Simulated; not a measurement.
# Sr3P2: what a guessed cell relaxes into, part 2 of 3

The task: take a trial cell of Sr3P2 to zero force and stress.

DFT PBE, scalar-relativistic, plane waves, PAW. Earlier steps stand in the parts before.

## 3. A loose first relaxation

input.yaml reads:

```yaml
crystal:
  lattice:
    - [4.70279707, 0.0, 0.0]
    - [-2.35139853, 4.07274173, 0.0]
    - [0.0, 0.0, 8.20318023]
  atoms:
    - { symbol: Sr, position: [0.33333333, 0.66666667, 0.46515082] }
    - { symbol: Sr, position: [0.33333333, 0.66666667, 0.08052323] }
    - { symbol: Sr, position: [0.0, 0.0, 0.61570304] }
    - { symbol: P, position: [0.66666667, 0.33333333, 0.37873824] }
    - { symbol: P, position: [0.66666667, 0.33333333, 0.13310663] }
basis:
  ecutwfc: 420
kpoints:
  mp_grid: { grid: [6, 6, 2] }
hamiltonian:
  xc: pbe
scf:
  occupations: { method: gaussian, width: 0.1 }
  lower_state_search: "off"
output:
  forces: true
  stress: true
  eigenvalues: true
relax:
  adjacent_minimum: "off"
  f_tol: 0.04
  max_steps: 70
  cell: { stress_tol: 0.4 }
```

Run with:

```console
dft run input.yaml --threads 1 --pin off --max-ram 2560MiB --backend cpu --events-out ev --progress --plain --runs-dir out
```

Log:

```text
Warning: RAYON_NUM_THREADS=1 ignored (pool sized by the plan → 1); use --threads N
Engine: dft, x86_64-unknown-linux-gnu
Pseudopotentials: kind: paw
Pseudopotential: Sr, paw, valence charge 10, recommended cutoff 420 eV (normal), Sr.paw
Pseudopotential: P, paw, valence charge 5, recommended cutoff 420 eV (normal), P.paw
Functional definition: PBE
  parameter kappa = 0.804
  parameter beta = 0.06672455060314922
  exchange = pbe_x(kappa = kappa, mu = beta*pi^2/3)
  correlation = pbe_c(beta = beta)
Crystal: 5 atoms, lattice volume = 157.118 Å³
Basis set: ecut = 420 eV, 3069 PW (Γ), exchange–correlation on 64×64×120 points (8 copies of the dense FFT grid, shifted against one another)
Bands: 25, of which v1, the nominal top of the filled ones, is band 20 counted from 1 (19 counted from 0)
Symmetry: 6 space group operations
Space group: P3m1 (ITA 156), of the structure as read, at distance tolerance 5.4e-5 Å
k-points: 14 of 72 (time reversal used)
Non-local potential: Sr, projectors of the file, l = 0: 3, l = 1: 2, l = 2: 2
Non-local potential: P, projectors of the file, l = 0: 2, l = 1: 2, l = 2: 2
PAW form: soft (Blöchl's): semilocal exchange-correlation on the pseudo side does not see the compensation charge
PAW one-centre angular grid: Sr, 110 points (default); XC on 64 Gauss nodes
PAW one-centre angular grid: P, 110 points (default); XC on 64 Gauss nodes
Initial density: superposition of atomic densities (neutral atoms: chi_scale 0, normalization atom), corrected by the library's trained network
Initial wavefunctions: pseudopotential atomic-orbital guess
Functional: x = pbe(κ = 0.804, μ = 0.2195149727645171), c = pbe(β = 0.06672455060314922)
SCF iter   1: F=—  HF=-12143.152525 eV  |F-HF|=—  |Δ(HF+E_count)|=         —  Δρ=4.99e-3  dr2=1.01e-1  ethr=1.77e-3  ⟨swp⟩=11.7  Hψ=2684  notcnv=0
preconditioner: auto → Resta (q_TF=auto, 2.172 Å⁻¹)  ε∞=7.0  [insulator: Δε(μ)=0.208 eV  Ē_g=4.522 eV  σ=0.100 eV  W_gap=0.70  n_scr=22 (ndim 8)  ℏωp=11.1 eV  f_vac=0.000  D(μ)=1.19/eV (n_scr^D=2)  ε∞_Penn≈7.0]
SCF iter   2: F=—  HF=-12143.138391 eV  |F-HF|=—  |Δ(HF+E_count)|=   1.41e-2  Δρ=2.39e-3  dr2=1.71e-2  ethr=2.52e-4  ⟨swp⟩=2.1  Hψ=529  notcnv=0  defer=1
SCF iter   3: F=—  HF=-12143.139463 eV  |F-HF|=—  |Δ(HF+E_count)|=   1.07e-3  Δρ=1.01e-3  dr2=3.45e-3  ethr=4.28e-5  ⟨swp⟩=2.1  Hψ=449  notcnv=0  defer=1
SCF iter   4: F=—  HF=-12143.140920 eV  |F-HF|=—  |Δ(HF+E_count)|=   1.46e-3  Δρ=2.38e-4  dr2=1.81e-4  ethr=8.63e-6  ⟨swp⟩=2.6  Hψ=586  notcnv=0  defer=1
SCF iter   5: F=—  HF=-12143.141077 eV  |F-HF|=—  |Δ(HF+E_count)|=   1.57e-4  Δρ=6.50e-5  dr2=1.22e-5  ethr=4.53e-7  ⟨swp⟩=2.3  Hψ=533  notcnv=0  defer=1
SCF iter   6: F=—  HF=-12143.141089 eV  |F-HF|=—  |Δ(HF+E_count)|=   1.17e-5  Δρ=2.57e-5  dr2=2.43e-6  ethr=3.06e-8  ⟨swp⟩=2.4  Hψ=558  notcnv=0  defer=1
SCF iter   7: F=—  HF=-12143.141090 eV  |F-HF|=—  |Δ(HF+E_count)|=   1.12e-6  Δρ=7.51e-6  dr2=1.94e-7  ethr=6.07e-9  ⟨swp⟩=2.1  Hψ=494  notcnv=0  defer=1
SCF iter   8: F=-12143.141090 eV  HF=-12143.141090 eV  |F-HF|=8.16e-9  |Δ(HF+E_count)|=   1.12e-7  Δρ=2.37e-6  dr2=2.40e-8  ethr=2.50e-10  ⟨swp⟩=11.7  Hψ=2066  notcnv=0
SCF 1 converged in 8 iterations: F = -12143.141090 eV  dr2 = 2.40e-8
relax step   1: F+E_penalty+E_count = -12143.14108980 eV  Δ(F+E_penalty+E_count) = +0.000e0 eV  max|allowed force component| = 4.112e0 eV/Å  Δτ_max = 0.0000 Å  P = +11.068 GPa  Ω = 157.118 Å³  (8 SCF iters, dr2 threshold 1.00e-7 eV, accepted)
Crystal: 5 atoms, lattice volume = 168.432 Å³
Basis set: ecut = 420 eV, 3219 PW (Γ), exchange–correlation on 64×64×120 points (8 copies of the dense FFT grid, shifted against one another)
Initial density: handed on by an earlier stage of this run
Initial wavefunctions: those handed on with the density
iter 1 solved again at ethr=1.14e-3 eV; its pass at ethr=3.10e-3 eV (dr2=4.54e-1 eV) is discarded
SCF iter   1: F=—  HF=-12144.686120 eV  |F-HF|=—  |Δ(HF+E_count)|=         —  Δρ=8.95e-3  dr2=4.52e-1  ethr=1.14e-3  ⟨swp⟩=1.2  Hψ=2567  notcnv=0
preconditioner: auto → LDOS  [insulator: Δε(μ)=0.134 eV  Ē_g=5.307 eV  σ=0.100 eV  W_gap=0.59  n_scr=34 (ndim 8)  ℏωp=11.4 eV  f_vac=0.017  D(μ)=1.12/eV (n_scr^D=2)  ε∞_Penn≈5.7  β→1.0]
SCF iter   2: F=—  HF=-12144.759985 eV  |F-HF|=—  |Δ(HF+E_count)|=   7.39e-2  Δρ=8.56e-3  dr2=7.29e-1  ethr=1.13e-3  ⟨swp⟩=4.7  Hψ=890  notcnv=0  defer=1
preconditioner: auto → Resta (q_TF=auto, 2.147 Å⁻¹)  ε∞=7.2  [insulator: Δε(μ)=0.123 eV  Ē_g=4.293 eV  σ=0.100 eV  W_gap=0.55  n_scr=34 (ndim 8)  ℏωp=10.7 eV  f_vac=0.005  D(μ)=1.11/eV (n_scr^D=2)  ε∞_Penn≈7.2  β→0.5]
SCF iter   3: F=—  HF=-12144.606245 eV  |F-HF|=—  |Δ(HF+E_count)|=   1.54e-1  Δρ=2.46e-3  dr2=1.79e-2  ethr=1.13e-3  ⟨swp⟩=3.6  Hψ=652  notcnv=0  defer=3
SCF iter   4: F=—  HF=-12144.606449 eV  |F-HF|=—  |Δ(HF+E_count)|=   2.04e-4  Δρ=8.82e-4  dr2=2.47e-3  ethr=4.48e-5  ⟨swp⟩=3.1  Hψ=743  notcnv=0  defer=3
SCF iter   5: F=—  HF=-12144.606440 eV  |F-HF|=—  |Δ(HF+E_count)|=   8.82e-6  Δρ=3.55e-4  dr2=3.51e-4  ethr=6.17e-6  ⟨swp⟩=2.0  Hψ=502  notcnv=0  defer=3
SCF iter   6: F=—  HF=-12144.606690 eV  |F-HF|=—  |Δ(HF+E_count)|=   2.50e-4  Δρ=1.49e-4  dr2=7.48e-5  ethr=8.77e-7  ⟨swp⟩=2.1  Hψ=610  notcnv=0  defer=3
SCF iter   7: F=—  HF=-12144.606710 eV  |F-HF|=—  |Δ(HF+E_count)|=   1.99e-5  Δρ=5.81e-5  dr2=1.36e-5  ethr=1.87e-7  ⟨swp⟩=2.1  Hψ=572  notcnv=0  defer=3
SCF iter   8: F=—  HF=-12144.606715 eV  |F-HF|=—  |Δ(HF+E_count)|=   5.11e-6  Δρ=1.21e-5  dr2=5.32e-7  ethr=3.41e-8  ⟨swp⟩=2.1  Hψ=522  notcnv=0  defer=3
SCF iter   9: F=-12144.606716 eV  HF=-12144.606716 eV  |F-HF|=9.34e-9  |Δ(HF+E_count)|=   5.85e-7  Δρ=4.53e-6  dr2=8.16e-8  ethr=1.25e-9  ⟨swp⟩=11.9  Hψ=2114  notcnv=0
SCF 2 converged in 9 iterations: F = -12144.606716 eV  dr2 = 8.16e-8
relax step   2: F+E_penalty+E_count = -12144.60671582 eV  Δ(F+E_penalty+E_count) = -1.466e0 eV  max|allowed force component| = 1.658e0 eV/Å  Δτ_max = 0.1995 Å  P = +5.300 GPa  Ω = 168.432 Å³  energy of the carried Pulay correction = -5.132e-4 eV  (9 SCF iters, dr2 threshold 5.00e-7 eV, accepted)
Crystal: 5 atoms, lattice volume = 178.684 Å³
Basis set: ecut = 420 eV, 3479 PW (Γ), exchange–correlation on 64×64×120 points (8 copies of the dense FFT grid, shifted against one another)
iter 1 solved again at ethr=6.48e-4 eV; its pass at ethr=3.10e-3 eV (dr2=2.59e-1 eV) is discarded
SCF iter   1: F=—  HF=-12145.688037 eV  |F-HF|=—  |Δ(HF+E_count)|=         —  Δρ=9.33e-3  dr2=2.53e-1  ethr=6.48e-4  ⟨swp⟩=1.4  Hψ=2578  notcnv=0
preconditioner: auto → LDOS  [insulator: Δε(μ)=0.111 eV  Ē_g=5.216 eV  σ=0.100 eV  W_gap=0.51  n_scr=34 (ndim 8)  ℏωp=11.1 eV  f_vac=0.013  D(μ)=1.22/eV (n_scr^D=2)  ε∞_Penn≈5.5  β→1.0]
SCF iter   2: F=—  HF=-12145.677239 eV  |F-HF|=—  |Δ(HF+E_count)|=   1.08e-2  Δρ=5.40e-3  dr2=1.48e-1  ethr=6.33e-4  ⟨swp⟩=3.9  Hψ=761  notcnv=0
preconditioner: auto → Kerker (q_TF=auto, 2.126 Å⁻¹)  [metal: Δε(μ)=0.049 eV  Ē_g=5.190 eV  σ=0.100 eV  W_gap=0.26  n_scr=34 (ndim 8)  ℏωp=11.1 eV  f_vac=0.007  D(μ)=0.94/eV (n_scr^D=2)  β→0.5]
SCF iter   3: F=—  HF=-12145.636177 eV  |F-HF|=—  |Δ(HF+E_count)|=   4.11e-2  Δρ=1.93e-3  dr2=5.32e-3  ethr=3.70e-4  ⟨swp⟩=2.7  Hψ=676  notcnv=0
SCF iter   4: F=—  HF=-12145.636609 eV  |F-HF|=—  |Δ(HF+E_count)|=   4.32e-4  Δρ=3.57e-4  dr2=4.75e-4  ethr=1.33e-5  ⟨swp⟩=2.6  Hψ=688  notcnv=0
SCF iter   5: F=—  HF=-12145.636643 eV  |F-HF|=—  |Δ(HF+E_count)|=   3.40e-5  Δρ=1.19e-4  dr2=6.85e-5  ethr=1.19e-6  ⟨swp⟩=2.9  Hψ=621  notcnv=0
SCF iter   6: F=—  HF=-12145.636662 eV  |F-HF|=—  |Δ(HF+E_count)|=   1.95e-5  Δρ=5.66e-5  dr2=9.78e-6  ethr=1.71e-7  ⟨swp⟩=2.0  Hψ=435  notcnv=0
SCF iter   7: F=—  HF=-12145.636667 eV  |F-HF|=—  |Δ(HF+E_count)|=   4.75e-6  Δρ=1.86e-5  dr2=1.85e-6  ethr=2.44e-8  ⟨swp⟩=2.6  Hψ=593  notcnv=0
SCF iter   8: F=-12145.636668 eV  HF=-12145.636668 eV  |F-HF|=6.41e-8  |Δ(HF+E_count)|=   1.12e-6  Δρ=7.28e-6  dr2=3.08e-7  ethr=1.25e-9  ⟨swp⟩=11.6  Hψ=2037  notcnv=0
SCF 3 converged in 8 iterations: F = -12145.636668 eV  dr2 = 3.08e-7
relax step   3: F+E_penalty+E_count = -12145.63666836 eV  Δ(F+E_penalty+E_count) = -1.030e0 eV  max|allowed force component| = 1.264e0 eV/Å  Δτ_max = 0.1952 Å  P = +1.910 GPa  Ω = 178.684 Å³  energy of the carried Pulay correction = -9.484e-4 eV  (8 SCF iters, dr2 threshold 5.00e-7 eV, accepted)
[... from here on, the SCF cycles and remarks between the steps are left out ...]
relax step   4: F+E_penalty+E_count = -12146.16375919 eV  Δ(F+E_penalty+E_count) = -5.271e-1 eV  max|allowed force component| = 1.148e0 eV/Å  Δτ_max = 0.1923 Å  P = +0.290 GPa  Ω = 183.293 Å³  energy of the carried Pulay correction = -1.136e-3 eV  (9 SCF iters, dr2 threshold 5.00e-7 eV, accepted)
relax step   5: F+E_penalty+E_count = -12146.63669323 eV  Δ(F+E_penalty+E_count) = -4.729e-1 eV  max|allowed force component| = 9.258e-1 eV/Å  Δτ_max = 0.2000 Å  P = -0.591 GPa  Ω = 184.500 Å³  energy of the carried Pulay correction = -1.184e-3 eV  (9 SCF iters, dr2 threshold 5.00e-7 eV, accepted)
relax step   6: F+E_penalty+E_count = -12147.03429564 eV  Δ(F+E_penalty+E_count) = -3.976e-1 eV  max|allowed force component| = 4.699e-1 eV/Å  Δτ_max = 0.1949 Å  P = -0.889 GPa  Ω = 183.424 Å³  energy of the carried Pulay correction = -1.141e-3 eV  (8 SCF iters, dr2 threshold 5.00e-7 eV, accepted)
relax step   7: F+E_penalty+E_count = -12147.35294930 eV  Δ(F+E_penalty+E_count) = -3.187e-1 eV  max|allowed force component| = 2.640e-1 eV/Å  Δτ_max = 0.1294 Å  P = -0.525 GPa  Ω = 181.908 Å³  energy of the carried Pulay correction = -1.080e-3 eV  (8 SCF iters, dr2 threshold 5.00e-7 eV, accepted)
relax step   8: F+E_penalty+E_count = -12147.47148808 eV  Δ(F+E_penalty+E_count) = -1.185e-1 eV  max|allowed force component| = 2.096e-1 eV/Å  Δτ_max = 0.0607 Å  P = -0.261 GPa  Ω = 182.683 Å³  energy of the carried Pulay correction = -1.111e-3 eV  (8 SCF iters, dr2 threshold 5.00e-7 eV, accepted)
relax step   9: F+E_penalty+E_count = -12147.51195532 eV  Δ(F+E_penalty+E_count) = -4.047e-2 eV  max|allowed force component| = 2.592e-1 eV/Å  Δτ_max = 0.0551 Å  P = +0.105 GPa  Ω = 180.815 Å³  energy of the carried Pulay correction = -1.036e-3 eV  (8 SCF iters, dr2 threshold 5.00e-7 eV, accepted)
relax step  10: F+E_penalty+E_count = -12147.74038397 eV  Δ(F+E_penalty+E_count) = -2.284e-1 eV  max|allowed force component| = 7.059e-1 eV/Å  Δτ_max = 0.1949 Å  P = +1.185 GPa  Ω = 177.611 Å³  energy of the carried Pulay correction = -9.041e-4 eV  (10 SCF iters, dr2 threshold 5.00e-7 eV, accepted)
relax step  11: F+E_penalty+E_count = -12147.94727064 eV  Δ(F+E_penalty+E_count) = -2.069e-1 eV  max|allowed force component| = 3.355e-1 eV/Å  Δτ_max = 0.1946 Å  P = +1.718 GPa  Ω = 176.641 Å³  energy of the carried Pulay correction = -8.638e-4 eV  (8 SCF iters, dr2 threshold 5.00e-7 eV, accepted)
relax step  12: F+E_penalty+E_count = -12147.90848340 eV  Δ(F+E_penalty+E_count) = +3.879e-2 eV  max|allowed force component| = 7.403e-1 eV/Å  Δτ_max = 0.1901 Å  P = -1.246 GPa  Ω = 185.360 Å³  energy of the carried Pulay correction = -1.218e-3 eV  (8 SCF iters, dr2 threshold 5.00e-7 eV, rejected (line search))
relax step  13: F+E_penalty+E_count = -12148.00877363 eV  Δ(F+E_penalty+E_count) = -6.150e-2 eV  max|allowed force component| = 2.261e-1 eV/Å  Δτ_max = 0.0951 Å  P = +0.531 GPa  Ω = 179.929 Å³  energy of the carried Pulay correction = -9.995e-4 eV  (10 SCF iters, accepted)
relax step  14: F+E_penalty+E_count = -12148.01659106 eV  Δ(F+E_penalty+E_count) = -7.817e-3 eV  max|allowed force component| = 2.688e-2 eV/Å  Δτ_max = 0.0262 Å  P = -0.008 GPa  Ω = 181.686 Å³  energy of the carried Pulay correction = -1.071e-3 eV  (6 SCF iters, dr2 threshold 5.00e-7 eV, accepted)
relax step  15: F+E_penalty+E_count = -12148.04779266 eV  Δ(F+E_penalty+E_count) = -3.120e-2 eV  max|allowed force component| = 2.619e-2 eV/Å  Δτ_max = 0.0000 Å  P = +0.179 GPa  Ω = 181.686 Å³  stress off target by 5.33e-1 GPa  SCF on the basis re-selected at this cell (its energy is not comparable with the rows above)  (6 SCF iters)
relax step  16: F+E_penalty+E_count = -12148.05453043 eV  Δ(F+E_penalty+E_count) = -6.738e-3 eV  max|allowed force component| = 5.003e-2 eV/Å  Δτ_max = 0.0268 Å  P = +0.050 GPa  Ω = 184.304 Å³  energy of the carried Pulay correction = -8.342e-5 eV  (7 SCF iters, dr2 threshold 5.00e-7 eV, accepted)
relax step  17: F+E_penalty+E_count = -12148.05691770 eV  Δ(F+E_penalty+E_count) = -2.387e-3 eV  max|allowed force component| = 4.638e-2 eV/Å  Δτ_max = 0.0526 Å  P = -0.013 GPa  Ω = 187.924 Å³  energy of the carried Pulay correction = -2.284e-4 eV  (8 SCF iters, dr2 threshold 1.56e-7 eV, accepted)
relax step  18: F+E_penalty+E_count = -12148.05730861 eV  Δ(F+E_penalty+E_count) = -3.909e-4 eV  max|allowed force component| = 3.064e-3 eV/Å  Δτ_max = 0.0062 Å  P = +0.002 GPa  Ω = 187.465 Å³  energy of the carried Pulay correction = -2.079e-4 eV  (6 SCF iters, dr2 threshold 1.34e-7 eV, accepted)
iter 1 solved again at ethr=1.65e-6 eV; its pass at ethr=3.10e-3 eV (dr2=6.62e-4 eV) is discarded
SCF iter   1: F=—  HF=-12148.057604 eV  |F-HF|=—  |Δ(HF+E_count)|=         —  Δρ=2.25e-5  dr2=1.50e-7  ethr=1.65e-6  ⟨swp⟩=3.9  Hψ=3460  notcnv=0
eigensolver tolerance schedule: the retry pair's looser diagonalisation over-reported the residual by 4422.53 of it (diagonalisation noise at an unbounded share of the residual, at the tolerance the schedule requests for it); recorded, not acted on — ethr = c·dr2/N_el stays at c = 1.0e-1
preconditioner: auto → Resta (q_TF=auto, 2.109 Å⁻¹)  ε∞=5.8  [insulator: Δε(μ)=0.223 eV  Ē_g=4.964 eV  σ=0.100 eV  W_gap=0.88  n_scr=36 (ndim 8)  ℏωp=10.8 eV  f_vac=0.000  D(μ)=1.51/eV (n_scr^D=4)  ε∞_Penn≈5.8]
SCF iter   2: F=—  HF=-12148.057603 eV  |F-HF|=—  |Δ(HF+E_count)|=   9.16e-7  Δρ=1.22e-5  dr2=5.06e-8  ethr=3.74e-10  ⟨swp⟩=3.9  Hψ=959  notcnv=0
SCF iter   3: F=—  HF=-12148.057603 eV  |F-HF|=—  |Δ(HF+E_count)|=   3.93e-7  Δρ=3.29e-6  dr2=1.24e-8  ethr=1.27e-10  ⟨swp⟩=2.2  Hψ=570  notcnv=0
SCF iter   4: F=-12148.057603 eV  HF=-12148.057603 eV  |F-HF|=3.58e-10  |Δ(HF+E_count)|=   3.05e-8  Δρ=7.59e-7  dr2=1.91e-9  ethr=8.00e-12  ⟨swp⟩=8.7  Hψ=2095  notcnv=0
SCF 19 converged in 4 iterations: F = -12148.057603 eV  dr2 = 1.91e-9
relax step  19: F+E_penalty+E_count = -12148.05760343 eV  Δ(F+E_penalty+E_count) = -2.948e-4 eV  max|allowed force component| = 3.032e-3 eV/Å  Δτ_max = 0.0000 Å  P = +0.003 GPa  Ω = 187.465 Å³  stress off target by 9.46e-3 GPa  SCF on the basis re-selected at this cell (its energy is not comparable with the rows above)  (4 SCF iters)
basis re-selected at this cell: Δ(F+E_penalty+E_count) = -2.948e-4 eV, ΔP = +0.001 GPa vs the last step (what re-selecting the basis moved, of the pressure what is left beyond the Pulay correction that the steps carried, after the strain that the cell walked since its last selection, with what the two solves' SCF thresholds leave and, on support functions, any second-order correction that the steps lacked; it is no measure of the basis error at this ecutwfc). This SCF's stress stands 9.46e-3 GPa from its target on what of the cell is left free (relax.cell.stress_tol is 4.00e-1 GPa) and its largest allowed force component is 3.03e-3 eV/Å (relax.f_tol is 4.00e-2 eV/Å): within both
SCF converged after 4 iterations
Free energy (F): -12148.057603 eV
Harris-Foulkes:  -12148.057603 eV  (|F-HF|=3.58e-10)
Internal energy: -12148.050035 eV  (E = F + TS)
E sigma→0 (E₀):  -12148.053819 eV
Entropy (-TS):   -0.007569 eV (-1.514 meV/atom)
Fermi energy:    4.858749 eV
--- Per-component energies (eV) ---
  E_band       = -361.306887
  E_kinetic    = 872.537285
  E_local      = -2648.680735  (includes V_loc(G=0)·N_el)
  E_nonlocal   = 673.838984
  E_hartree    = 741.868846
  E_xc         = -641.734394
  E_vxc        = -605.984251  (∫ρ·V_xc dr)
  E_paw        = -9222.559598  (= ΣΔE_a)
  E_vpaw       = -136.756312  (= ΣTr[D̂ρ^β])
  E_aug_tail   = 0.000003  (compensation charges beyond the density's cutoff)
  E_ewald      = -1923.320425
  E_smearing   = -0.007569  (= −TS)
  E_closure    = 0.000000  (closes the sum)
  Σ components = -12148.057603   (vs F -12148.057603, Δ=0.00e0)
--- Forces (eV/Å), atoms counted from 1 ---
  atom   1  Sr    -0.00000000    -0.00000000    -0.00303005
  atom   2  Sr    -0.00000000     0.00000000    -0.00081551
  atom   3  Sr     0.00000000     0.00000000     0.00072516
  atom   4  P     -0.00000000     0.00000000     0.00098199
  atom   5  P     -0.00000000     0.00000000     0.00214806
  max |Σ_I F_I| component: 9.66e-6 eV/Å
--- Stress (GPa, compression-positive) ---
        0.000104       0.000000       0.000000
        0.000000       0.000104       0.000000
        0.000000       0.000000       0.009456
  P = ⅓ Tr σ = 0.0032 GPa (0.032 kbar)
--- Band table (eV; the first three rows and the last of 14) ---
  k-point 0: bands = ["-30.0420", "-30.0360", "-29.7880", "-12.3205", "-12.2436", "-12.0153", "-12.0153", "-11.9954", "-11.9954", "-11.7597", "-11.7597", "-11.7573", "-3.6165", "-3.1830", "2.4772", "4.0403", "4.3367", "4.3367", "4.4306", "4.7436", "4.7436", "7.8469", "8.1575", "8.1575", "8.3041"]
  k-point 1: bands = ["-30.0418", "-30.0362", "-29.7880", "-12.3369", "-12.2230", "-12.0149", "-12.0149", "-11.9958", "-11.9958", "-11.7616", "-11.7597", "-11.7597", "-3.6043", "-3.1981", "2.7663", "3.2222", "4.3343", "4.3343", "4.7470", "4.7470", "5.2504", "7.1892", "7.8649", "8.3048", "8.3048"]
  k-point 2: bands = ["-30.0406", "-30.0346", "-29.7868", "-12.3136", "-12.2364", "-12.0524", "-12.0294", "-12.0235", "-12.0023", "-11.7858", "-11.7654", "-11.7536", "-3.5038", "-3.1226", "2.7282", "3.6780", "4.0502", "4.3610", "4.4439", "4.7278", "4.9695", "7.4246", "7.8135", "8.0823", "8.2972"]
  k-point 13: bands = ["-30.0356", "-30.0295", "-29.7826", "-12.2844", "-12.2067", "-12.1397", "-12.1050", "-12.1005", "-12.0694", "-11.8379", "-11.8209", "-11.7416", "-3.1331", "-2.9019", "3.4143", "3.5844", "3.7610", "3.8976", "4.1751", "4.4975", "6.2125", "6.2172", "6.8796", "7.8609", "8.3690"]
--- Relaxed structure (17 steps of the walk, 16 accepted, 2 SCFs on fresh bases) ---
  F+E_penalty+E_count = -12148.05760343 eV   max|allowed force component| = 3.032e-3 eV/Å   (the final SCF, on the basis selected at the relaxed cell)
  cell:  # Å, volume = 187.4652 Å³
    - [4.489820939602981, -2.756018705284552e-9, 9.180303698997721e-17]
    - [-2.2449104674147082, 3.888298993517508, -4.590151849498859e-17]
    - [1.601338197281392e-16, -9.829604278582966e-26, 10.738214460166189]
  atoms:
    - { symbol: Sr, position: [0.3333333333333333, 0.6666666666666667, 0.34477412458433854] }
    - { symbol: Sr, position: [0.3333333333333333, 0.6666666666666667, 0.020125379112968213] }
    - { symbol: Sr, position: [3.129748244241848e-18, 1.2973782637158413e-33, 0.6399448151754769] }
    - { symbol: P, position: [0.6666666666666665, 0.3333333333333333, 0.5191486582207178] }
    - { symbol: P, position: [0.6666666666666665, 0.3333333333333333, 0.14922898290649905] }
```

It took 87 s on 1 thread of AMD EPYC 7B13 (Zen 3), shared host; peak memory 0.44 GiB.

Step by step:

```csv
step,energy from step 1 (eV/cell),largest force component (eV/Å),pressure (GPa),volume (Å³)
1,0.0000,4.1122,11.07,157.12
2,-1.4656,1.6582,5.30,168.43
3,-2.4956,1.2642,1.91,178.68
4,-3.0227,1.1475,0.29,183.29
5,-3.4956,0.9258,-0.59,184.50
6,-3.8932,0.4699,-0.89,183.42
7,-4.2119,0.2640,-0.53,181.91
8,-4.3304,0.2096,-0.26,182.68
9,-4.3709,0.2592,0.11,180.81
10,-4.5993,0.7059,1.19,177.61
11,-4.8062,0.3355,1.72,176.64
12,-4.7674,0.7403,-1.25,185.36
13,-4.8677,0.2261,0.53,179.93
14,-4.8755,0.0269,-0.01,181.69
15,-4.9067,0.0262,0.18,181.69
16,-4.9134,0.0500,0.05,184.30
17,-4.9158,0.0464,-0.01,187.92
18,-4.9162,0.0031,0.00,187.47
19,-4.9165,0.0030,0.00,187.47
```

Step 1 is the start. Steps 15, 19 each repeat the geometry before them on a plane-wave basis chosen anew, so the energy can jump there without any move. Step 12 was tried and not accepted.

|  | before | after | change |
| --- | --- | --- | --- |
| a (Å) | 4.703 | 4.490 | -4.5 % |
| b (Å) | 4.703 | 4.490 | -4.5 % |
| c (Å) | 8.203 | 10.738 | +30.9 % |
| volume (Å³/atom) | 31.42 | 37.49 | +19.3 % |
| shortest distance (Å) | 2.015 | 2.899 | +43.9 % |
| space group (0.01 Å) | P3m1 | P3m1 | same |

Forces and stress were held to the start's 6 operations: a distortion of lower symmetry was not tested.

[end of part 2 of 3]
